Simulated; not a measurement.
# C2H8S2Si: geometry optimisation

Aim: relax C2H8S2Si at this level.

Method: RKS wB97X-V/def2-SVP; program: unnamed code.

**1. Starting geometry**

SMILES `CSCS[SiH3]`, 13 atoms, charge 0, spin multiplicity 1.

Atoms are counted from 1 here; the program's logs count them from 0.

Bond lengths: C1–S2 1.818 Å, C1–H6 1.109 Å, C1–H7 1.107 Å, C1–H8 1.109 Å, S2–C3 1.816 Å, C3–S4 1.850 Å, C3–H9 1.109 Å, C3–H10 1.110 Å, S4–Si5 2.170 Å, Si5–H11 1.503 Å, Si5–H12 1.504 Å, Si5–H13 1.504 Å. Angles: S2–C1–H6 111.4°, S2–C1–H7 106.9°, S2–C1–H8 109.8°, H6–C1–H7 109.2°, H6–C1–H8 109.8°, H7–C1–H8 109.6°, C1–S2–C3 100.1°, S2–C3–S4 116.5°, S2–C3–H9 105.2°, S2–C3–H10 111.3°, S4–C3–H9 109.7°, S4–C3–H10 105.5°, H9–C3–H10 108.4°, C3–S4–Si5 99.4°, S4–Si5–H11 114.0°, S4–Si5–H12 111.0°, S4–Si5–H13 102.8°, H11–Si5–H12 110.2° and more.

As a file:

```mol
C2H8S2Si
  3D, bonds by distance, orders not assigned

 13 12  0  0  0  0  0  0  0  0999 V2000
   -1.8546    0.6415    0.5468 C   0  0
   -0.5340   -0.2298    1.4413 S   0  0
    0.8999    0.7623    0.9351 C   0  0
    1.2694    0.8145   -0.8768 S   0  0
    1.0334   -1.2906   -1.3462 Si  0  0
   -2.0462    1.6428    0.9825 H   0  0
   -2.7679    0.0235    0.6381 H   0  0
   -1.5794    0.7435   -0.5227 H   0  0
    1.7614    0.3269    1.4803 H   0  0
    0.7875    1.8216    1.2454 H   0  0
   -0.3976   -1.7294   -1.4846 H   0  0
    1.7441   -2.1499   -0.3375 H   0  0
    1.7044   -1.4115   -2.6869 H   0  0
  1  2  8  0
  1  6  8  0
  1  7  8  0
  1  8  8  0
  2  3  8  0
  3  4  8  0
  3  9  8  0
  3 10  8  0
  4  5  8  0
  5 11  8  0
  5 12  8  0
  5 13  8  0
M  END
```

**2. Relaxation**

The input, input.yaml:

```yaml
crystal:
  periodic: [false, false, false]
  atoms:
    - { symbol: C, position_ang: [-1.854611, 0.641505, 0.54678] }
    - { symbol: S, position_ang: [-0.534006, -0.229774, 1.441311] }
    - { symbol: C, position_ang: [0.899947, 0.762274, 0.935065] }
    - { symbol: S, position_ang: [1.269437, 0.814456, -0.876848] }
    - { symbol: Si, position_ang: [1.03339, -1.290643, -1.346209] }
    - { symbol: H, position_ang: [-2.046236, 1.642796, 0.982471] }
    - { symbol: H, position_ang: [-2.767901, 0.023485, 0.638085] }
    - { symbol: H, position_ang: [-1.579418, 0.74349, -0.522692] }
    - { symbol: H, position_ang: [1.761404, 0.326888, 1.480266] }
    - { symbol: H, position_ang: [0.787507, 1.821636, 1.245443] }
    - { symbol: H, position_ang: [-0.397641, -1.729411, -1.484607] }
    - { symbol: H, position_ang: [1.744085, -2.149903, -0.337538] }
    - { symbol: H, position_ang: [1.704443, -1.411498, -2.686927] }
basis:
  gaussian: { orbitals: def2-SVP }
hamiltonian:
  xc: { name: wB97X-V }
output:
  forces: true
relax:
  f_tol: 0.003
  max_steps: 120
```

Run with:

```bash
$ dft run input.yaml --threads 1 --pin off --max-ram 2560MiB --backend cpu --events-out ev --progress --plain --runs-dir out
```

What it wrote:

```text
Warning: RAYON_NUM_THREADS=1 ignored (pool sized by the plan → 1); use --threads N
The last accepted step is kept in <dir> (removed where the run ends without a failure and the disk answers)
Engine: dft, aarch64-unknown-linux-gnu
Functional definition: wB97X-V
  parameter omega = 0.3/bohr
  parameter cx = 0.167
  parameter cx1 = 0.603
  parameter cx2 = 1.194
  parameter css0 = 0.556
  parameter css1 = -0.257
  parameter cos0 = 1.219
  parameter cos1 = -1.850
  parameter b = 6.0
  parameter c = 0.01
  exchange = spin_sum(e_x_unif_sr(omega)*poly(b97_u_x, 1 - cx, cx1, cx2)) + cx*exact_x_sr(omega) + exact_x_lr(omega)
  correlation = spin_sum(e_c_pw_same_spin*poly(b97_u_same, css0, css1))
      + integral(e_c_pw_opposite_spin*poly(b97_u_opposite, cos0, cos1)) + vv10(b, c)
1296 factors; integrals over basis functions are off by at most 3.7e-4 eV
449 factors; integrals over basis functions are off by at most 3.9e-7 eV
mean field evaluation 1: about -31736.0040 eV, gradient 2.2e1 eV
mean field evaluation 2: about -31736.8763 eV, gradient 1.3e1 eV
mean field evaluation 4: about -31737.2955 eV, gradient 5.1e-1 eV
mean field evaluation 8: about -31737.3196 eV, gradient 6.2e-2 eV
mean field evaluation 16: about -31737.3197 eV, gradient 4.4e-5 eV
mean field -31737.31965693 eV, -1166.3249850643 hartree, gradient 4.4e-5 eV, S^2 0.000000; 0 other end points of the search recorded, 0 dependent functions left out
the calculation of the forces begins
reference -31737.31965505 eV, -1166.3249849951 hartree; 33, 33 occupied and 89, 89 virtual orbitals, 1296 factors
relax step   1: F+E_penalty+E_count = -31737.31965693 eV  Δ(F+E_penalty+E_count) = +0.000e0 eV  max|allowed force component| = 3.759e-1 eV/Å  Δτ_max = 0.0000 Å  (28 SCF iters, accepted)
these checks for a lower state are left out or cut short: starts, cluster_reference, orbital_swaps, neighbouring_geometries, increment
1296 factors; integrals over basis functions are off by at most 3.6e-4 eV
449 factors; integrals over basis functions are off by at most 3.9e-7 eV
mean field -31737.33628391 eV, -1166.3255960946 hartree, gradient 7.0e-6 eV, S^2 0.000000; 0 other end points of the search recorded, 0 dependent functions left out
the calculation of the forces begins
reference -31737.33628203 eV, -1166.3255960255 hartree; 33, 33 occupied and 89, 89 virtual orbitals, 1296 factors
relax step   2: F+E_penalty+E_count = -31737.33628391 eV  Δ(F+E_penalty+E_count) = -1.663e-2 eV  max|allowed force component| = 1.738e-1 eV/Å  Δτ_max = 0.0323 Å  (32 SCF iters, accepted)
these checks for a lower state are left out or cut short: starts, cluster_reference, orbital_swaps, neighbouring_geometries, increment
1296 factors; integrals over basis functions are off by at most 3.6e-4 eV
449 factors; integrals over basis functions are off by at most 3.8e-7 eV
mean field -31737.34107058 eV, -1166.3257720012 hartree, gradient 6.6e-6 eV, S^2 0.000000; 0 other end points of the search recorded, 0 dependent functions left out
the calculation of the forces begins
reference -31737.34106870 eV, -1166.3257719323 hartree; 33, 33 occupied and 89, 89 virtual orbitals, 1296 factors
relax step   3: F+E_penalty+E_count = -31737.34107058 eV  Δ(F+E_penalty+E_count) = -4.787e-3 eV  max|allowed force component| = 6.714e-2 eV/Å  Δτ_max = 0.0256 Å  (32 SCF iters, accepted)
these checks for a lower state are left out or cut short: starts, cluster_reference, orbital_swaps, neighbouring_geometries, increment
1296 factors; integrals over basis functions are off by at most 3.6e-4 eV
449 factors; integrals over basis functions are off by at most 3.8e-7 eV
mean field evaluation 32: about -31737.3177 eV, gradient 2.9e-1 eV
mean field -31737.34138269 eV, -1166.3257834714 hartree, gradient 2.6e-5 eV, S^2 0.000000; 0 other end points of the search recorded, 0 dependent functions left out
the calculation of the forces begins
reference -31737.34138082 eV, -1166.3257834024 hartree; 33, 33 occupied and 89, 89 virtual orbitals, 1296 factors
relax step   4: F+E_penalty+E_count = -31737.34138269 eV  Δ(F+E_penalty+E_count) = -3.121e-4 eV  max|allowed force component| = 3.334e-2 eV/Å  Δτ_max = 0.0080 Å  (25 SCF iters, accepted)
these checks for a lower state are left out or cut short: starts, cluster_reference, orbital_swaps, neighbouring_geometries, increment
1296 factors; integrals over basis functions are off by at most 3.6e-4 eV
449 factors; integrals over basis functions are off by at most 3.8e-7 eV
mean field -31737.34158675 eV, -1166.3257909703 hartree, gradient 1.5e-5 eV, S^2 0.000000; 0 other end points of the search recorded, 0 dependent functions left out
the calculation of the forces begins
reference -31737.34158487 eV, -1166.3257909013 hartree; 33, 33 occupied and 89, 89 virtual orbitals, 1296 factors
relax step   5: F+E_penalty+E_count = -31737.34158675 eV  Δ(F+E_penalty+E_count) = -2.041e-4 eV  max|allowed force component| = 4.927e-3 eV/Å  Δτ_max = 0.0141 Å  (25 SCF iters, accepted)
these checks for a lower state are left out or cut short: starts, cluster_reference, orbital_swaps, neighbouring_geometries, increment
1296 factors; integrals over basis functions are off by at most 3.6e-4 eV
449 factors; integrals over basis functions are off by at most 3.8e-7 eV
mean field -31737.34166276 eV, -1166.3257937635 hartree, gradient 2.0e-5 eV, S^2 0.000000; 0 other end points of the search recorded, 0 dependent functions left out
the calculation of the forces begins
reference -31737.34166088 eV, -1166.3257936945 hartree; 33, 33 occupied and 89, 89 virtual orbitals, 1296 factors
relax step   6: F+E_penalty+E_count = -31737.34166276 eV  Δ(F+E_penalty+E_count) = -7.601e-5 eV  max|allowed force component| = 3.144e-3 eV/Å  Δτ_max = 0.0123 Å  (24 SCF iters, accepted)
these checks for a lower state are left out or cut short: starts, cluster_reference, orbital_swaps, neighbouring_geometries, increment
1296 factors; integrals over basis functions are off by at most 3.6e-4 eV
449 factors; integrals over basis functions are off by at most 3.8e-7 eV
mean field -31737.34169702 eV, -1166.3257950226 hartree, gradient 1.0e-5 eV, S^2 0.000000; 0 other end points of the search recorded, 0 dependent functions left out
the calculation of the forces begins
reference -31737.34169514 eV, -1166.3257949535 hartree; 33, 33 occupied and 89, 89 virtual orbitals, 1296 factors
relax step   7: F+E_penalty+E_count = -31737.34169702 eV  Δ(F+E_penalty+E_count) = -3.426e-5 eV  max|allowed force component| = 3.361e-3 eV/Å  Δτ_max = 0.0157 Å  (26 SCF iters, accepted)
these checks for a lower state are left out or cut short: starts, cluster_reference, orbital_swaps, neighbouring_geometries, increment
1296 factors; integrals over basis functions are off by at most 3.6e-4 eV
449 factors; integrals over basis functions are off by at most 3.8e-7 eV
mean field -31737.34170426 eV, -1166.3257952888 hartree, gradient 5.1e-5 eV, S^2 0.000000; 0 other end points of the search recorded, 0 dependent functions left out
the calculation of the forces begins
reference -31737.34170238 eV, -1166.3257952197 hartree; 33, 33 occupied and 89, 89 virtual orbitals, 1296 factors
relax step   8: F+E_penalty+E_count = -31737.34170426 eV  Δ(F+E_penalty+E_count) = -7.244e-6 eV  max|allowed force component| = 1.877e-3 eV/Å  Δτ_max = 0.0032 Å  (23 SCF iters, accepted)
these checks for a lower state are left out or cut short: starts, cluster_reference, orbital_swaps, neighbouring_geometries, increment
1296 factors; integrals over basis functions are off by at most 3.6e-4 eV
449 factors; integrals over basis functions are off by at most 3.8e-7 eV
mean field evaluation 64: about -31737.3417 eV, gradient 9.7e-6 eV
mean field -31737.34170755 eV, -1166.3257954096 hartree, gradient 9.7e-6 eV, S^2 0.000000; 0 other end points of the search recorded, 0 dependent functions left out
the calculation of the forces begins
reference -31737.34170567 eV, -1166.3257953406 hartree; 33, 33 occupied and 89, 89 virtual orbitals, 1296 factors
relax step   9: F+E_penalty+E_count = -31737.34170755 eV  Δ(F+E_penalty+E_count) = -3.289e-6 eV  max|allowed force component| = 1.798e-3 eV/Å  Δτ_max = 0.0047 Å  (25 SCF iters, accepted)
1296 factors; integrals over basis functions are off by at most 3.6e-4 eV
449 factors; integrals over basis functions are off by at most 3.8e-7 eV
mean field -31737.34170755 eV, -1166.3257954096 hartree, gradient 9.7e-6 eV, S^2 0.000000; 1 other end points of the search recorded, 0 dependent functions left out
the calculation of the forces begins
reference -31737.34170567 eV, -1166.3257953406 hartree; 33, 33 occupied and 89, 89 virtual orbitals, 1296 factors
Total energy: -31737.34170567 eV, -1166.3257953406 hartree
Atom 0 at    -1.857358     0.651406     0.557431 Å, force     0.000093    -0.001203     0.001081 eV/Å
Atom 1 at    -0.545099    -0.234236     1.424728 Å, force    -0.000477    -0.000014    -0.000099 eV/Å
Atom 2 at     0.885286     0.746483     0.923623 Å, force    -0.000584    -0.000230    -0.001119 eV/Å
Atom 3 at     1.244859     0.796928    -0.869670 Å, force     0.001096     0.000028    -0.000150 eV/Å
Atom 4 at     1.055718    -1.291718    -1.357893 Å, force    -0.001798    -0.000836    -0.000670 eV/Å
Atom 5 at    -1.998549     1.661929     0.972523 Å, force    -0.000244     0.001168     0.000086 eV/Å
Atom 6 at    -2.783129     0.074011     0.698123 Å, force     0.000160    -0.000370     0.000040 eV/Å
Atom 7 at    -1.631138     0.719592    -0.518238 Å, force     0.000431     0.000109    -0.000528 eV/Å
Atom 8 at     1.743965     0.318942     1.464922 Å, force     0.000182    -0.000317     0.000368 eV/Å
Atom 9 at     0.772668     1.795650     1.241339 Å, force     0.000193     0.000261    -0.000020 eV/Å
Atom 10 at    -0.358060    -1.734157    -1.508567 Å, force    -0.000790     0.000005     0.000423 eV/Å
Atom 11 at     1.751283    -2.125551    -0.337382 Å, force     0.000524     0.000584     0.000580 eV/Å
Atom 12 at     1.739954    -1.413980    -2.676339 Å, force     0.001214     0.000814     0.000009 eV/Å
Dipole moment:    -0.158631     0.071584     0.102323 e Å
```

It took 3.3 min on 1 thread of Arm Neoverse V2, shared host; peak memory 0.45 GiB.

Energy and force along the way:

```
step  energy from step 1 (eV)  largest force component (eV/Å)
   1                   0.0000                          0.3759
   2                  -0.0166                          0.1738
   3                  -0.0214                          0.0671
   4                  -0.0217                          0.0333
   5                  -0.0219                          0.0049
   6                  -0.0220                          0.0031
   7                  -0.0220                          0.0034
   8                  -0.0220                          0.0019
   9                  -0.0221                          0.0018
```

Bond lengths before and after, largest changes first:

```
   bond  before (Å)  after (Å)  change (Å)
  C3–S4       1.850      1.830      -0.020
 S4–Si5       2.170      2.153      -0.016
Si5–H11       1.503      1.489      -0.014
Si5–H13       1.504      1.490      -0.014
Si5–H12       1.504      1.490      -0.013
  C1–S2       1.818      1.805      -0.012
  S2–C3       1.816      1.805      -0.010
  C1–H8       1.109      1.101      -0.008
```

**3. Results**

| quantity | value |
| --- | --- |
| energy gained | 0.0221 eV |
| root mean square move | 0.040 Å |
| dipole moment | 0.97 D |

**Reading.** Bond lengths: C1–S2 1.805 Å, C1–H6 1.102 Å, C1–H7 1.100 Å, C1–H8 1.101 Å, S2–C3 1.805 Å, C3–S4 1.830 Å, C3–H9 1.101 Å, C3–H10 1.102 Å, S4–Si5 2.153 Å, Si5–H11 1.489 Å, Si5–H12 1.490 Å, Si5–H13 1.490 Å. Angles: S2–C1–H6 111.2°, S2–C1–H7 107.0°, S2–C1–H8 110.5°, H6–C1–H7 109.0°, H6–C1–H8 109.7°, H7–C1–H8 109.3°, C1–S2–C3 100.1°, S2–C3–S4 116.3°, S2–C3–H9 105.7°, S2–C3–H10 110.9°, S4–C3–H9 109.8°, S4–C3–H10 106.0°, H9–C3–H10 107.9°, C3–S4–Si5 100.3°, S4–Si5–H11 113.2°, S4–Si5–H12 110.3°, S4–Si5–H13 103.9°, H11–Si5–H12 110.3° and more. No frequencies were computed here.
